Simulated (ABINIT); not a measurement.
# ZrB (Cmmm) in ABINIT: phonons with PBE+D3(BJ)

Aim: the phonons of ZrB with PBE+D3(BJ).

Program: ABINIT 10.8.3 (patched build). These are calculated values, not measurements. Logs are shortened: lines on timing, memory, paths and dates and some standing lists are left out, and cuts for length are marked. The log counts tension as positive stress, the text compression.

### 1 The crystal as given

The structure is orthorhombic, space group Cmmm (No. 65). Conventional cell: a = 3.923 Å, b = 3.971 Å, c = 4.014 Å, α = 90.00°, β = 90.00°, γ = 90.00°. Zr (site symmetry mmm) has 4 B at 1.96 to 1.99 Å as nearest neighbours. B (site symmetry mmm) is surrounded by 4 Zr at 1.96 to 1.99 Å.

The cell was built by a generator and needn't be a form met in nature.

### 2 Phonons, PBE+D3(BJ)

run.abi reads:

```
# Datasets
ndtset 2

# Pseudopotentials
pp_dirpath "./"
pseudos "Zr.GGA_PBE-JTH.xml, B.GGA_PBE-JTH.xml"

# Structure
acell 5.2744318895 5.2744318895 7.5852579198
rprim
     0.7027433719    -0.7114434294     0.0000000000
     0.7027433719     0.7114434294     0.0000000000
     0.0000000000     0.0000000000     1.0000000000
ntypat 2
znucl 40 5
natom 2
typat 1 2
chkprim 0
chksymtnons 0
tolsym 1.0e-6
xred
            0.0            0.0            1/2
            1/2            1/2            1/2

# Plane-wave basis
ecut 17.0
pawecutdg 34.0
pawxcdev 0
pawovlp 30

# k points
ngkpt 8 8 6
nshiftk 1
shiftk 0.0 0.0 0.0

# Exchange and correlation
ixc 11
vdw_xc 7

# Bands and occupations
nband 16
occopt 3
tsmear 0.05 eV

# SCF cycle
nstep 80

# Output
prteig 0
prtebands 0
prtwf 0
prtden 0
prtpot 0

# Dataset 1: ground state
kptopt1 1
tolvrs1 1.0e-11
prtwf1 1
tolwfr1 1.0e-14
nbdbuf1 4
nline1 6

# Dataset 2: response at q = 0 to atomic displacements
rfphon2 1
rfatpol2 1 2
rfdir2 1 1 1
getwfk2 1
kptopt2 2
nqpt2 1
qpt2 0.0 0.0 0.0
tolvrs2 1.0e-8
```

mrgddb.in reads:

```
merged_DDB
ZrB
2
runo_DS1_DDB
runo_DS2_DDB
```

anaddb.abi reads:

```
ddb_filepath "merged_DDB"
output_file "anaddb.abo"
outdata_prefix "ana"
asr 2
chneut 0
dipdip 0
dieflag 0
enunit 0
eivec 1
nph1l 1
qph1l 0.0 0.0 0.0 1.0
```

Potentials or basis: JTH PAW PBE v2.0.

Run with:

```sh
$ abinit run.abi > log 2>&1
$ mrgddb < mrgddb.in > mrgddb.log 2>&1
$ anaddb anaddb.abi > anaddb.log 2>&1
```

run.abo:

```text
.Version 10.8.3 of ABINIT
 DATASET    1 : space group Cm m m (# 65); Bravais oC (1-face-center ortho.)
================================================================================
 Values of the parameters that define the memory need for DATASET  1.
     intxc =       0    ionmov =       0      iscf =      17    lmnmax =      18
     lnmax =       6     mgfft =      30  mpssoang =       3    mqgrid =    3001
     natom =       2  nloc_mem =       2    nspden =       1   nspinor =       1
    nsppol =       1      nsym =       8    n1xccc =       1    ntypat =       2
    occopt =       3   xclevel =       2
       mpw =         724          nfft =       12000          nkpt =          84
 PAW method is used; the additional fine FFT grid is defined by:
   mgfftf=        40    nfftf =     36000
================================================================================
================================================================================

 DATASET    2 : space group Cm m m (# 65); Bravais oC (1-face-center ortho.)
================================================================================
 Values of the parameters that define the memory need for DATASET  2 (RF).
     intxc =       0      iscf =       7    lmnmax =      18     lnmax =       6
     mgfft =      30  mpssoang =       3    mqgrid =    3001     natom =       2
  nloc_mem =       2    nspden =       1   nspinor =       1    nsppol =       1
      nsym =       8    n1xccc =       1    ntypat =       2    occopt =       3
   xclevel =       2
      nfft =       12000          nkpt =         196
================================================================================
================================================================================

--------------------------------------------------------------------------------
------------- Echo of variables that govern the present computation ------------
--------------------------------------------------------------------------------
 -outvars: echo values of preprocessed input variables --------
            acell      5.2744318895E+00  5.2744318895E+00  7.5852579198E+00 Bohr
              amu      9.12240000E+01  1.08110000E+01
          chkprim           0
      chksymtnons           0
             ecut      1.70000000E+01 Hartree
           getwfk1          0
           getwfk2          1
             iscf1         17
             iscf2          7
                       outvar_i_n : Printing only first  50 k-points.
              ixc          11
           jdtset        1    2
                       outvar_i_n : Printing only first  50 k-points.
           kptopt1          1
           kptopt2          2
         kptrlatt        8    0    0      0    8    0      0    0    6
          kptrlen      4.21954551E+01
            natom           2
            nband1         16
            nband2         16
           nbdbuf1          4
           nbdbuf2          2
           ndtset           2
            ngfft          20      20      30
          ngfftdg          30      30      40
             nkpt1         84
             nkpt2        196
            nline1          6
            nline2          4
             nqpt1          0
             nqpt2          1
            nstep          80
             nsym           8
           ntypat           2
                       prtocc : prtvol=0, do not print more k-points.
                       prtocc : prtvol=0, do not print more k-points.
           occopt           3
        optdriver1          0
        optdriver2          1
        pawecutdg      3.40000000E+01 Hartree
          pawovlp      3.0000000000E+01
         pawxcdev           0
           prtden           0
        prtebands           0
           prteig           0
            prtwf1          1
            prtwf2          0
           rfphon1          0
           rfphon2          1
            rprim      7.0274337190E-01 -7.1144342940E-01  0.0000000000E+00
                       7.0274337190E-01  7.1144342940E-01  0.0000000000E+00
                       0.0000000000E+00  0.0000000000E+00  1.0000000000E+00
          spgroup          65
           tolsym      1.00000000E-06
           tolvrs1     1.00000000E-11
           tolvrs2     1.00000000E-08
           tolwfr1     1.00000000E-14
           tolwfr2     0.00000000E+00
           tsmear      1.83746611E-03 Hartree
            typat      1  2
           useylm           1
           vdw_xc           7
                       outvars : Printing only first  50 k-points.
           xangst      0.0000000000E+00  0.0000000000E+00  2.0069728136E+00
[... 177 lines left out ...]
internal            : -5.02010367720191E+01
'-kT*entropy'       : -4.57880770085661E-04
total_energy        : -5.02014946527892E+01
total_energy_eV     : -1.36605226112260E+03
...

--- !EnergyTermsDC
iteration_state     : {dtset: 1, }
comment             : '"Double-counting" decomposition of free energy'
band_energy         : -5.07462293296959E+00
Ewald energy        : -3.54657690060883E+01
psp_core            :  1.40717645966444E+00
xc_dc               : -1.24178874489377E+01
PAW spherical_terms :  1.37648470948139E+00
VdWaals_dft_d       : -2.64189367894398E-02
internal            : -5.02010371556392E+01
'-kT*entropy'       : -4.57880770085661E-04
total_energy_dc     : -5.02014950364093E+01
total_energy_dc_eV  : -1.36605227156143E+03
...

--- !EnergyTermsWithPAWCore
iteration_state     : {dtset: 1, }
comment             : 'Components of total free energy, including PAW core contributions'
Total energy        : -3.62347784614403E+03
Total energy DC     : -3.62347784652765E+03
Total energy (eV)   : -9.85998552251804E+04
Total energy DC (eV): -9.85998552356193E+04
...

 Cartesian components of stress tensor (hartree/bohr^3)
  sigma(1 1)= -3.74138668E-03  sigma(3 2)=  0.00000000E+00
  sigma(2 2)= -3.69848732E-03  sigma(3 1)=  0.00000000E+00
  sigma(3 3)=  1.24661130E-04  sigma(2 1)=  0.00000000E+00

-Cartesian components of stress tensor (GPa)         [Pressure=  7.1740E+01 GPa]
- sigma(1 1)= -1.10075396E+02  sigma(3 2)=  0.00000000E+00
- sigma(2 2)= -1.08813254E+02  sigma(3 1)=  0.00000000E+00
- sigma(3 3)=  3.66765706E+00  sigma(2 1)=  0.00000000E+00

================================================================================
== DATASET  2 ==================================================================

--- !DatasetInfo
iteration_state: {dtset: 2, }
dimensions: {natom: 2, nkpt: 196, mband: 16, nsppol: 1, nspinor: 1, nspden: 1, mpw: 724, }
cutoff_energies: {ecut:  17.0, pawecutdg:  34.0, }
electrons: {nelect:   1.50000000E+01, charge:   0.00000000E+00, occopt:   3.00000000E+00, tsmear:   1.83746611E-03, }
meta: {optdriver: 1, rfphon: 1, }
...

 mkfilename : getwfk/=0, take file _WFK from output of DATASET   1.

 Exchange-correlation functional for the present dataset will be:
  GGA: Perdew-Burke-Ernzerhof functional - ixc=11
  J.P.Perdew, K.Burke, M.Ernzerhof, PRL 77, 3865 (1996)

 Real(R)+Recip(G) space primitive vectors, cartesian coordinates (Bohr,Bohr^-1):
 R(1)=  3.7065721 -3.7524599  0.0000000  G(1)=  0.1348955 -0.1332459  0.0000000
 R(2)=  3.7065721  3.7524599  0.0000000  G(2)=  0.1348955  0.1332459  0.0000000
 R(3)=  0.0000000  0.0000000  7.5852579  G(3)=  0.0000000  0.0000000  0.1318347
 Unit cell volume ucvol=  2.1100311E+02 bohr^3
 Angles (23,13,12)=  9.00000000E+01  9.00000000E+01  9.07049568E+01 degrees
 setup1 : take into account q-point for computing boxcut.

 Coarse grid specifications (used for wave-functions):

 getcut: wavevector=  0.0000  0.0000  0.0000  ngfft=  20  20  30
         ecut(hartree)=     17.000   => boxcut(ratio)=   2.04314

 Fine grid specifications (used for densities):

 getcut: wavevector=  0.0000  0.0000  0.0000  ngfft=  30  30  40
         ecut(hartree)=     34.000   => boxcut(ratio)=   2.00902
--------------------------------------------------------------------------------

 ==>  initialize data related to q vector <==

 The list of irreducible perturbations for this q vector is:
    1)    idir= 1    ipert=   1
    2)    idir= 3    ipert=   1
    3)    idir= 1    ipert=   2
    4)    idir= 3    ipert=   2

================================================================================

 The perturbation idir=   2  ipert=   1 is
 symmetric of a previously calculated perturbation.
 So, its SCF calculation is not needed.

 The perturbation idir=   2  ipert=   2 is
 symmetric of a previously calculated perturbation.
 So, its SCF calculation is not needed.

--------------------------------------------------------------------------------
 Perturbation wavevector (in red.coord.)   0.000000  0.000000  0.000000
 Perturbation : displacement of atom   1   along direction   1
 Found     2 symmetries that leave the perturbation invariant.
 symkpt : the number of k-points, thanks to the symmetries,
 is reduced to   136 .
[... 178 lines left out ...]
 2DEtotal=   -0.3713337171E+01 Ha. Also 2DEtotal=   -0.101045052023E+03 eV
    (2DErelax=   -1.2642079693E+02 Ha. 2DEnonrelax=    1.2270745976E+02 Ha)
    (  non-var. 2DEtotal :   -3.7133311667E+00 Ha)

================================================================================

 ---- first-order wavefunction calculations are completed ----

 ==> Compute Derivative Database <==

  Dynamical matrix, in cartesian coordinates,
   if specified in the inputs, asr has been imposed
     j1       j2             matrix element
  dir pert dir pert     real part    imaginary part

   1    1   1    1         0.3383285278         0.0000000000
   1    1   1    2        -0.3383285278         0.0000000000

   2    1   2    1         0.3124402454         0.0000000000
   2    1   2    2        -0.3124402454         0.0000000000
[... 10 lines left out ...]
   3    2   3    1         0.0645417500         0.0000000000
   3    2   3    2        -0.0645417500         0.0000000000

  Phonon wavevector (reduced coordinates) :  0.00000  0.00000  0.00000
 Phonon energies in Hartree :
  -1.913936E-03  0.000000E+00  0.000000E+00  0.000000E+00  4.211051E-03
   4.382040E-03
 Phonon frequencies in cm-1    :
  -4.200604E+02  0.000000E+00  0.000000E+00  0.000000E+00  9.242188E+02
   9.617465E+02

== END DATASET(S) ==============================================================
================================================================================

 -outvars: echo values of variables after computation  --------
            acell      5.2744318895E+00  5.2744318895E+00  7.5852579198E+00 Bohr
           etotal1    -5.0201495036E+01
           etotal2    -3.7133371711E+00
            fcart1    -0.0000000000E+00 -0.0000000000E+00 -0.0000000000E+00
                      -0.0000000000E+00 -0.0000000000E+00 -0.0000000000E+00
            fcart2     0.0000000000E+00  0.0000000000E+00  0.0000000000E+00
                       0.0000000000E+00  0.0000000000E+00  0.0000000000E+00
            rprim      7.0274337190E-01 -7.1144342940E-01  0.0000000000E+00
                       7.0274337190E-01  7.1144342940E-01  0.0000000000E+00
                       0.0000000000E+00  0.0000000000E+00  1.0000000000E+00
           strten1    -3.7413866782E-03 -3.6984873210E-03  1.2466112982E-04
                       0.0000000000E+00  0.0000000000E+00  0.0000000000E+00
           strten2     0.0000000000E+00  0.0000000000E+00  0.0000000000E+00
                       0.0000000000E+00  0.0000000000E+00  0.0000000000E+00
           xangst      0.0000000000E+00  0.0000000000E+00  2.0069728136E+00
                       1.9614334586E+00  0.0000000000E+00  2.0069728136E+00
             xred      0.0000000000E+00  0.0000000000E+00  5.0000000000E-01
                       5.0000000000E-01  5.0000000000E-01  5.0000000000E-01
 Calculation completed.
```

Wall time 3.6 min (1 thread of Arm Neoverse V1, shared host); peak memory 0.32 GiB.

What came out:

```yaml
Free_energy: -1366.0523 eV
Pressure: 71.7 GPa
Band_gap_on_the_k_mesh: none (metal or under the smearing width)
Highest_phonon_frequency_at_Γ: 962 cm⁻¹
Most_unstable_mode: 420i cm⁻¹
```

Phonon frequencies in cm⁻¹ (negative: imaginary):
```
              q point         frequencies
(0.000, 0.000, 0.000)  -420 0 0 0 924 962
```

Caveat: the mesh is coarse for a metal's response; some modes are imaginary; the cell is more than 3 GPa from zero pressure, which shifts response properties; the pressure on the cell as given is tens of GPa; the atomic spheres overlap.
